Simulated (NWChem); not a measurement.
# the pair BNH3F···CH2BN: a chain of runs

We compute the energy (singlet CH5B2FN2, wB97X-D3/STO-3G), then the energy (singlet BNH3F, wB97X-D3/STO-3G), then the energy (singlet CH2BN, wB97X-D3/STO-3G), then a single-point energy (singlet BNH3F, wB97X-D3/STO-3G), then the energy (singlet CH2BN, wB97X-D3/STO-3G) of CH5B2FN2 and its partners. 

The calculation is run with NWChem 7.3.0.

### 1 The structure to begin with

CH5B2FN2 has 11 atoms, charge 0, and is taken as a singlet. The two molecules were placed rigidly side by side, at 0.9 times their contact distance; the pair isn't optimised.

Bond lengths: N1–B2 1.389 Å, B2–F3 1.337 Å, B7–C8 1.522 Å, C8–N9 1.154 Å, N1–H4 1.004 Å, N1–H5 1.006 Å, B2–H6 1.196 Å, B7–H10 1.189 Å, B7–H11 1.189 Å. Angles: N1–B2–F3 119.2°, B7–C8–N9 180.0°, N1–B2–H6 121.8°, F3–B2–H6 119.0°, B2–N1–H4 122.4°, B2–N1–H5 122.9°, C8–B7–H10 118.9°, C8–B7–H11 118.9°, H4–N1–H5 114.6°, H10–B7–H11 122.2°.

### 2 A single-point energy at wB97X-D3/STO-3G (run 1)

Input file mymol.nw:

```
START mymol
memory 2200 mb
charge 0

GEOMETRY units au noautosym nocenter noautoz
   N     -0.81896951     0.21121469    -1.08545869
   B      0.77236886    -0.26650808     0.94769765
   F      0.83095037     1.36262482     2.87918672
   H     -0.93499869    -0.94983304    -2.58079897
   H     -1.94449039     1.74113696    -1.18013396
   H      2.09517715    -2.09859755     1.01950724
   B      2.71890015     2.44141277    -5.84367568
   C      2.17524484    -0.31987394    -6.43349700
   N      1.76269873    -2.41391725    -6.88060620
   H      4.78331256     3.24445189    -6.21625409
   H      1.06510634     3.72253370    -5.02621796
END

BASIS spherical bse
   * library STO-3G
END

DFT
   xc wb97x-d3
   grid fine
   convergence energy 1e-08
   maxiter 100
   mulliken
   noprint "final vectors analysis"
END

TASK dft energy
```

Launch:

```console
$ nwchem mymol.nw > mymol.out
```

What it wrote:

```text
[...]
          Wavefunction type:  closed shell.
          No. of atoms     :    11
          No. of electrons :    44
[...]
          Charge           :     0
          Spin multiplicity:     1
[...]
          AO basis - number of functions:    35
[...]
              XC Information
              --------------
                    wb97x-d3  Method XC Functional
                     Hartree-Fock (Exact) Exchange  1.000
                      wb97x-d3 Exchange Functional  1.000
                   wb97x-d3 Correlation Functional  1.000
[...]
 d= 0,ls=0.0,diis     1   -295.9622324109 -4.69D+02  4.80D-02  1.14D+00     1.6
[...]
 d= 0,ls=0.0,diis    11   -296.1582507829 -4.06D-09  6.88D-07  1.77D-10    14.6
         Total DFT energy =     -296.158250782856
      One electron energy =     -749.480866664940
           Coulomb energy =      319.748667108162
    Exchange-Corr. energy =      -39.835982000631
 Nuclear repulsion energy =      173.412538541180
    Dispersion correction =       -0.002607766627
[...]
      Total Density - Mulliken Population Analysis
     ---------------------------------------------
    Atom       Charge   Shell Charges
 -----------   ------   -------------------------------------------------------
    1 N    7     7.49   1.99  1.47  4.03
    2 B    5     4.71   1.99  0.84  1.87
    3 F    9     9.14   2.00  1.94  5.20
    4 H    1     0.79   0.79
    5 H    1     0.80   0.80
    6 H    1     1.07   1.07
    7 B    5     4.78   1.99  0.99  1.80
    8 C    6     6.03   1.99  1.14  2.89
    9 N    7     7.16   2.00  1.80  3.36
   10 H    1     1.01   1.01
[...]
```

It took 15 s on 1 thread of Intel Xeon Platinum 8488C (Sapphire Rapids), shared host; peak memory 0.12 GiB.

### 3 BNH3F: a single-point energy at wB97X-D3/STO-3G (run 2)

Input file sp.nw:

```
start sp
memory stack 880 mb heap 220 mb global 1100 mb
charge 0

geometry units angstrom noautosym nocenter noautoz
 N    -0.433380    0.111770   -0.574400
 B     0.408720   -0.141030    0.501500
 F     0.439720    0.721070    1.523600
 H    -0.494780   -0.502630   -1.365700
 H    -1.028980    0.921370   -0.624500
 H     1.108720   -1.110530    0.539500
end

basis spherical bse
 * library STO-3G
end

dft
 xc wb97x-d3
 mult 1
 grid fine
 convergence energy 1e-08
 maxiter 100
 mulliken
 print low
end

task dft energy
```

Launch:

```console
$ nwchem sp.nw > sp.out
```

What it wrote:

```text
[...]
 d= 0,ls=0.0,diis     1   -178.7464406120 -2.44D+02  5.38D-02  3.91D-01     0.5
[...]
 d= 0,ls=0.0,diis     8   -178.8253242723 -5.30D-10  1.18D-06  1.86D-10     3.5
         Total DFT energy =     -178.825324272337
      One electron energy =     -376.440863417999
           Coulomb energy =      155.175124959399
    Exchange-Corr. energy =      -22.739705705694
 Nuclear repulsion energy =       65.180627090722
    Dispersion correction =       -0.000507198765
[...]
      Total Density - Mulliken Population Analysis
     ---------------------------------------------
    Atom       Charge   Shell Charges
 -----------   ------   -------------------------------------------------------
    1 N    7     7.49   1.99  1.47  4.02
    2 B    5     4.70   1.99  0.84  1.87
    3 F    9     9.14   2.00  1.94  5.21
    4 H    1     0.80   0.80
    5 H    1     0.80   0.80
    6 H    1     1.08   1.08
[...]
```

It took 4.2 s on 1 thread of Intel Xeon Platinum 8488C (Sapphire Rapids), shared host; peak memory 0.12 GiB.

### 4 CH2BN: a single-point energy at wB97X-D3/STO-3G (run 3)

Input file ch2bn.nw:

```
start ch2bn
memory total 2200 mb

geometry units angstroms noautosym nocenter noautoz
   B      1.438780     1.291940    -3.092340
   C      1.151090    -0.169270    -3.404460
   N      0.932780    -1.277390    -3.641060
   H      2.531220     1.716890    -3.289500
   H      0.563630     1.969880    -2.659760
end

basis spherical bse
   * library STO-3G
end

dft
   xc wb97x-d3
   grid fine
   convergence energy 1e-08
   maxiter 100
   mulliken
   print low
end

task dft energy
```

Launch:

```console
$ nwchem ch2bn.nw > ch2bn.out
```

What it wrote:

```text
[...]
 d= 0,ls=0.0,diis     1   -117.2127827747 -1.63D+02  8.10D-02  7.50D-01     0.5
[...]
 d= 0,ls=0.0,diis     8   -117.3310521467 -4.65D-09  4.76D-06  4.08D-09     3.0
         Total DFT energy =     -117.331052146742
      One electron energy =     -249.194269409920
           Coulomb energy =      102.749975069833
    Exchange-Corr. energy =      -17.093766318603
 Nuclear repulsion energy =       46.207310426029
    Dispersion correction =       -0.000301914082
[...]
      Total Density - Mulliken Population Analysis
     ---------------------------------------------
    Atom       Charge   Shell Charges
 -----------   ------   -------------------------------------------------------
    1 B    5     4.78   1.99  1.00  1.80
    2 C    6     6.03   1.99  1.14  2.89
    3 N    7     7.16   2.00  1.80  3.36
    4 H    1     1.02   1.02
    5 H    1     1.02   1.02
[...]
```

Wall time 3.9 s (1 thread of Intel Xeon Platinum 8488C (Sapphire Rapids), shared host); peak memory 0.12 GiB.

### 5 BNH3F among ghost functions: the energy at wB97X-D3/STO-3G (with ghost functions) (run 4)

Input file run.nw:

```
start run
title "BFH3N wB97X-D3"
memory total 2200 mb
charge 0

geometry units au noautosym nocenter noautoz
  N     -0.81896951     0.21121469    -1.08545869
  B      0.77236886    -0.26650808     0.94769765
  F      0.83095037     1.36262482     2.87918672
  H     -0.93499869    -0.94983304    -2.58079897
  H     -1.94449039     1.74113696    -1.18013396
  H      2.09517715    -2.09859755     1.01950724
  bqB      2.718900     2.441413    -5.843676
  bqC      2.175245    -0.319874    -6.433497
  bqN      1.762699    -2.413917    -6.880606
  bqH      4.783313     3.244452    -6.216254
  bqH      1.065106     3.722534    -5.026218
end

basis spherical bse
  N library STO-3G
  B library STO-3G
  F library STO-3G
  H library STO-3G
  bqB library B STO-3G
  bqC library C STO-3G
  bqN library N STO-3G
  bqH library H STO-3G
end

dft
  xc wb97x-d3
  grid fine
  convergence energy 1e-08
  iterations 100
  mulliken
  print low
end

task dft
```

Launch:

```console
$ nwchem run.nw > run.out
```

What it wrote:

```text
[...]
 d= 0,ls=0.0,diis     1   -178.7470971847 -2.44D+02  2.77D-02  3.91D-01     2.0
[...]
 d= 0,ls=0.0,diis     8   -178.8259205502 -5.17D-10  5.97D-07  1.81D-10    10.0
         Total DFT energy =     -178.825920550233
      One electron energy =     -376.429742000596
           Coulomb energy =      155.162013611608
    Exchange-Corr. energy =      -22.738307328750
 Nuclear repulsion energy =       65.180622366334
    Dispersion correction =       -0.000507198830
[...]
      Total Density - Mulliken Population Analysis
     ---------------------------------------------
    Atom       Charge   Shell Charges
 -----------   ------   -------------------------------------------------------
    1 N    7     7.49   1.99  1.47  4.02
    2 B    5     4.70   1.99  0.84  1.87
    3 F    9     9.14   2.00  1.94  5.20
    4 H    1     0.79   0.79
    5 H    1     0.80   0.80
    6 H    1     1.08   1.08
    7 X    0     0.00   0.00  0.00  0.00
    8 X    0     0.00   0.00  0.00  0.00
    9 X    0     0.00   0.00  0.00  0.00
   10 X    0     0.00   0.00
[...]
```

Run time: 11 s. Hardware: 1 thread of Intel Xeon Platinum 8488C (Sapphire Rapids), shared host; peak memory 0.12 GiB.

### 6 CH2BN among ghost functions: the energy at wB97X-D3/STO-3G (with ghost functions) (run 5)

Input file ch2bn.nw:

```
echo
start ch2bn
memory 2200 mb

geometry units atomic noautosym nocenter noautoz
 B   2.71890015  2.44141277 -5.84367568
 C   2.17524484 -0.31987394 -6.43349700
 N   1.76269873 -2.41391725 -6.88060620
 H   4.78331256  3.24445189 -6.21625409
 H   1.06510634  3.72253370 -5.02621796
 bqN     -0.818970     0.211215    -1.085459
 bqB      0.772369    -0.266508     0.947698
 bqF      0.830950     1.362625     2.879187
 bqH     -0.934999    -0.949833    -2.580799
 bqH     -1.944490     1.741137    -1.180134
 bqH      2.095177    -2.098598     1.019507
end

basis spherical bse
 B library STO-3G
 C library STO-3G
 N library STO-3G
 H library STO-3G
 bqN library N STO-3G
 bqB library B STO-3G
 bqF library F STO-3G
 bqH library H STO-3G
end

dft
 xc wb97x-d3
 grid fine
 convergence energy 1e-08
 maxiter 100
 mulliken
 print low
end

task dft energy
```

Launch:

```console
$ nwchem ch2bn.nw > ch2bn.out
```

What it wrote:

```text
[...]
 d= 0,ls=0.0,diis     1   -117.2135886972 -1.63D+02  3.93D-02  7.49D-01     1.9
[...]
 d= 0,ls=0.0,diis     8   -117.3316765312 -4.66D-09  2.31D-06  4.00D-09    11.0
         Total DFT energy =     -117.331676531171
      One electron energy =     -249.183069910110
           Coulomb energy =      102.736469065857
    Exchange-Corr. energy =      -17.092080910236
 Nuclear repulsion energy =       46.207307137432
    Dispersion correction =       -0.000301914114
[...]
      Total Density - Mulliken Population Analysis
     ---------------------------------------------
    Atom       Charge   Shell Charges
 -----------   ------   -------------------------------------------------------
    1 B    5     4.78   1.99  1.00  1.80
    2 C    6     6.03   1.99  1.14  2.89
    3 N    7     7.16   2.00  1.80  3.36
    4 H    1     1.01   1.01
    5 H    1     1.01   1.01
    6 X    0     0.00   0.00  0.00  0.00
    7 X    0     0.00  -0.00  0.00  0.00
    8 X    0    -0.00   0.00 -0.00 -0.00
    9 X    0     0.00   0.00
   10 X    0     0.00   0.00
[...]
```

Run time: 12 s. Hardware: 1 thread of Intel Xeon Platinum 8488C (Sapphire Rapids), shared host; peak memory 0.12 GiB.

### 7 What came out

| quantity | value |
| --- | --- |
| run 1, wB97X-D3/STO-3G: total energy | -296.15825 Eh |
| run 1, wB97X-D3/STO-3G: dipole moment | 2.63 D |
| run 1, wB97X-D3/STO-3G: dispersion energy | -6.85 kJ/mol |
| BNH3F: total energy | -178.82532 Eh |
| BNH3F: dispersion energy | -1.33 kJ/mol |
| CH2BN: total energy | -117.33105 Eh |
| CH2BN: dispersion energy | -0.79 kJ/mol |
| BNH3F among ghost functions: total energy | -178.82592 Eh |
| BNH3F among ghost functions: dispersion energy | -1.33 kJ/mol |
| CH2BN among ghost functions: total energy | -117.33168 Eh |
| CH2BN among ghost functions: dispersion energy | -0.79 kJ/mol |
| interaction energy of the rigid parts BNH3F and CH2BN (parts in their own basis; closest atoms 2.64 Å apart) | -0.051 eV |
| interaction energy of the rigid parts BNH3F and CH2BN (parts in the whole basis, counterpoise; closest atoms 2.64 Å apart) | -0.018 eV |

What this shows: The interaction energy of the rigid parts BNH3F and CH2BN (parts in their own basis; closest atoms 2.64 Å apart) is −0.05 eV (−1.2 kcal/mol): the parts attract. Without counterpoise this holds the superposition error of the basis. The interaction energy of the rigid parts BNH3F and CH2BN (parts in the whole basis, counterpoise; closest atoms 2.64 Å apart) is −0.02 eV (−1.7 kJ/mol). The basis-set superposition error is 3.2 kJ/mol. Mulliken charges (run 1, wB97X-D3/STO-3G) run from -0.49 on N1 to +0.29 on B2; they depend strongly on the basis. Mulliken charges (BNH3F) run from -0.49 on N1 to +0.30 on B2.
